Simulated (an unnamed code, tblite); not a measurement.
**The cluster W2F4: one state, many levels**

The task here is to estimate one member of a computed series from the others.

Program: unnamed code, Gaussian basis. Level of theory: as each input shows. These are calculated values, not measurements.

Plan: GFN1-xTB, GFN2-xTB, PBE-D4/def2-TZVP, r2SCAN-D4/def2-TZVP, r2SCANh-D4/def2-TZVP, B2PLYP/def2-TZVP, LC-ωPBE(0.10)/def2-SVP, LC-ωPBE(0.15)/def2-SVP, LC-ωPBE(0.20)/def2-SVP, LC-ωPBE(0.30)/def2-SVP, PBE-D4/def2-SVP, PBE0-D4/def2-SVP, PBE0-D4/def2-TZVPD, PBE-D4/def2-TZVPD, r2SCAN-D4/def2-TZVPD, CCSD(T)/def2-SVP, MP2/def2-TZVP, RPA/def2-TZVP.

2 further runs of the same task are left out: 2 set aside as unsound or not needed.

### The relaxed structure

The geometry is that of the singlet, from an earlier relaxation (r2SCAN-D4/def2-SVP). At that level it is the lowest of the isomers that a small search found.

6 atoms, charge 0, spin multiplicity 1.

Bond lengths: W1–W2 2.193 Å, W1–F3 1.886 Å, W1–F5 1.886 Å, W2–F4 1.887 Å, W2–F6 1.887 Å. Angles: W2–W1–F3 102.1°, W2–W1–F5 102.1°, F3–W1–F5 137.0°, W1–W2–F4 102.1°, W1–W2–F6 102.1°, F4–W2–F6 137.0°.

W takes a core potential in the def2 sets. No spin-orbit coupling is included.

PBE0-D4/def2-TZVP was run before; its log isn't repeated, and its numbers join the tables.

The first run:

Tight binding, by tblite at 300 K electronic temperature and without a spin-polarisation term:

```python
tblite.interface.Calculator('GFN1-xTB', numbers, positions, charge=0, uhf=0).singlepoint()
```

Tight binding, by tblite at 300 K electronic temperature and without a spin-polarisation term:

```python
tblite.interface.Calculator('GFN2-xTB', numbers, positions, charge=0, uhf=0).singlepoint()
```

start.molden holds the orbitals of an earlier run on this state, given as this run's starting guess.

The input, in.yaml:

```yaml
crystal:
  periodic: [false, false, false]
  atoms:
    - {symbol: W, position_ang: [0.577223, 0.881846, 0.301373]}
    - {symbol: W, position_ang: [-0.577158, -0.882804, -0.301483]}
    - {symbol: F, position_ang: [0.774447, 0.610898, 2.157857]}
    - {symbol: F, position_ang: [-0.774358, -0.610508, -2.157904]}
    - {symbol: F, position_ang: [1.710605, 1.140247, -1.184399]}
    - {symbol: F, position_ang: [-1.710758, -1.139668, 1.184556]}
basis:
  gaussian: {orbitals: def2-TZVP, initial_orbitals: start.molden}
hamiltonian: {xc: pbe, dispersion: d4}
scf: {omitted_lower_state_checks: [starts]}
output: {orbitals: {seedname: orbitals}}
```

Command:

```
$ dft run in.yaml --threads 2 --pin off --events-out ev --progress --plain --max-ram 32768MiB --backend cpu
```

Steps of the session up to this table: PBE-D4/def2-TZVP; r2SCAN-D4/def2-TZVP; r2SCANh-D4/def2-TZVP; B2PLYP/def2-TZVP; LC-ωPBE(0.10)/def2-SVP; LC-ωPBE(0.15)/def2-SVP; LC-ωPBE(0.20)/def2-SVP; LC-ωPBE(0.30)/def2-SVP; PBE-D4/def2-SVP; PBE0-D4/def2-SVP; PBE0-D4/def2-TZVPD; PBE-D4/def2-TZVPD; r2SCAN-D4/def2-TZVPD; CCSD(T)/def2-SVP; MP2/def2-TZVP; RPA/def2-TZVP.

One of the session's tables, all rows but one given; the rest of the session is left out.

```
                 level  HOMO (eV)  LUMO (eV)  gap (eV)
       PBE-D4/def2-SVP      -5.40      -4.34      1.06
      PBE-D4/def2-TZVP      -5.49      -4.37      1.12
     PBE-D4/def2-TZVPD      -5.53      -4.39      1.14
   r2SCAN-D4/def2-TZVP      -5.71      -4.39      1.32
  r2SCAN-D4/def2-TZVPD      -5.71      -4.37      1.34
  r2SCANh-D4/def2-TZVP      -6.19      -4.18      2.01
      PBE0-D4/def2-SVP      -6.71      -3.83      2.88
     PBE0-D4/def2-TZVP      -6.74      -3.82      2.92
    PBE0-D4/def2-TZVPD      -6.75      -3.82      2.94
LC-ωPBE(0.10)/def2-SVP      -6.83      -3.00      3.83
LC-ωPBE(0.15)/def2-SVP      -7.39      -2.53      4.86
LC-ωPBE(0.20)/def2-SVP      -7.84      -2.22      5.62
LC-ωPBE(0.30)/def2-SVP          ?          ?         ?
```

**Question.** Estimate the row for LC-ωPBE(0.30)/def2-SVP.

As computed: HOMO (eV): -8.52; LUMO (eV): -1.93; gap (eV): 6.59. In the column «HOMO (eV)» it is the lowest.

Caveats from the session: † marks a level with a doubtful state (flagged, unstable or spin-contaminated). Warnings in the runs' records: large difference.

Timing (inputs of 6 atoms): wall time on AMD EPYC 7R13, plus one NVIDIA H100 GPU for one of the runs. For example: PBE0-D4/def2-SVP single point in the unnamed code, 2.6 s on 2 threads; PBE-D4/def2-TZVPD single point in the unnamed code, 3.7 s on 2 threads; r2SCAN-D4/def2-TZVPD single point in the unnamed code, 7.5 s on 2 threads; PBE0-D4/def2-TZVP single point in the unnamed code, 8.5 s on 2 threads; MP2/def2-TZVP single point in the unnamed code, 16 s on 2 threads. The hosts and some GPUs were shared, so the times are rough. The unnamed code was a development build.
